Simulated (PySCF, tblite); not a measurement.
**C6H13AsSi: geometry, infrared bands and NMR shifts**

Aim: predict the infrared bands and NMR shifts of C6H13AsSi (`CC#C[Si@@H]([AsH2])CCC`).

The runs use tblite 0.8.0 and PySCF 2.14.0, with density-fitted response routines of our own; the level of theory stands in each step. All values are computed, except where a source is named. Atoms are numbered from 0 throughout.

## 1. The molecule as given

21 atoms, charge 0, multiplicity 1; geometry from: force field or distance geometry start.

Bonds of the start (Å): C0–C1 1.48, C1–C2 1.19, C2–Si3 1.82, Si3–As4 2.33, Si3–C5 1.88, C5–C6 1.52, C6–C7 1.53, C0–H8 1.11, C0–H9 1.10, C0–H10 1.11, Si3–H11 1.46, As4–H12 1.56, As4–H13 1.56, C5–H14 1.12, C5–H15 1.12, C6–H16 1.11, C6–H17 1.11, C7–H18 1.12, C7–H19 1.11, C7–H20 1.11.

## 2. Optimising the geometry with GFN2-xTB

What the job is given:

```
{"job": {"kind": "relax", "xc": "GFN2-xTB", "basis": "xTB"}, "charge": 0, "multiplicity": 1}
C      4.370100     0.580400     0.307300
C      2.989000     0.275300    -0.115500
C      1.876400     0.009300    -0.443100
Si     0.169500    -0.370400    -0.965500
As    -0.120200    -2.682400    -0.930900
C     -1.038500     0.422700     0.232700
C     -2.478400     0.200400    -0.215100
C     -3.453900     0.863900     0.755600
H      4.882800     1.129900    -0.504200
H      4.903200    -0.359600     0.526800
H      4.333800     1.210400     1.220100
H     -0.065200     0.135300    -2.312200
H      1.244500    -2.912200    -1.647600
H      0.524800    -2.802700     0.480600
H     -0.817500     1.520400     0.275800
H     -0.875000    -0.012000     1.256300
H     -2.694900    -0.889200    -0.246200
H     -2.631000     0.618500    -1.227100
H     -4.500200     0.682500     0.410700
H     -3.341800     0.434700     1.777200
H     -3.286400     1.961700     0.794000
```

Started as:

```
$ OMP_NUM_THREADS=1 python probes_run.py task.json out
```

One launch serves the whole session: the jobs run in the order shown.

**Question.** This job is followed by: GFN2-xTB harmonic vibrations, gas phase; GIAO PBE0/pcSseg-1 NMR shielding, non-relativistic, gas phase. What will the session give for the following? strongest single infrared mode (GFN2-xTB); zero-point energy (GFN2-xTB); 13C shifts against TMS (PBE0/pcSseg-1); 1H shifts against TMS (PBE0/pcSseg-1, means over atoms taken as alike); 29Si shifts against TMS (PBE0/pcSseg-1); 75As shifts against AsH3 (PBE0/pcSseg-1); surface potential, least and greatest.

The runs gave:

| quantity | value |
| --- | --- |
| strongest single infrared mode (GFN2-xTB) | 1942 cm⁻¹, 641 km/mol |
| zero-point energy (GFN2-xTB) | 101.9 kcal/mol |
| 13C shifts against TMS (PBE0/pcSseg-1) | 114.4, 87.5, 24.2, 23.0, 21.1, 6.2 ppm |
| 1H shifts against TMS (PBE0/pcSseg-1, means over atoms taken as alike) | 4.86, 2.08, 1.82, 1.33, 1.28, 1.12, 1.10, 0.73 ppm |
| 29Si shifts against TMS (PBE0/pcSseg-1) | -40.0 ppm |
| 75As shifts against AsH3 (PBE0/pcSseg-1) | 31 ppm |
| surface potential, least and greatest | -0.88 V and 0.90 V |

In words: Over 117 steps the energy fell by 0.231 eV; of the close pairs, As4–H12 changed most, 1.558 to 1.497 Å. The lowest mode is slightly imaginary (10i cm⁻¹), a soft motion within the noise of the Hessian, so the minimum is not strictly shown. The strongest single mode, at 1942 cm⁻¹, moves mainly H12. Unscaled tight-binding wavenumbers are off by several per cent, some by more. Its intensities can rank the bands wrongly. Spin-orbit coupling is left out, which matters for shieldings and couplings at and beside the heavy atoms.

Wall time with 21 atoms in the input: PBE0/pcSseg-1 NMR shielding in PySCF, 2.8 min, on one thread of Intel Xeon at 2.5 GHz. The hosts were shared with other jobs, which can slow a run.
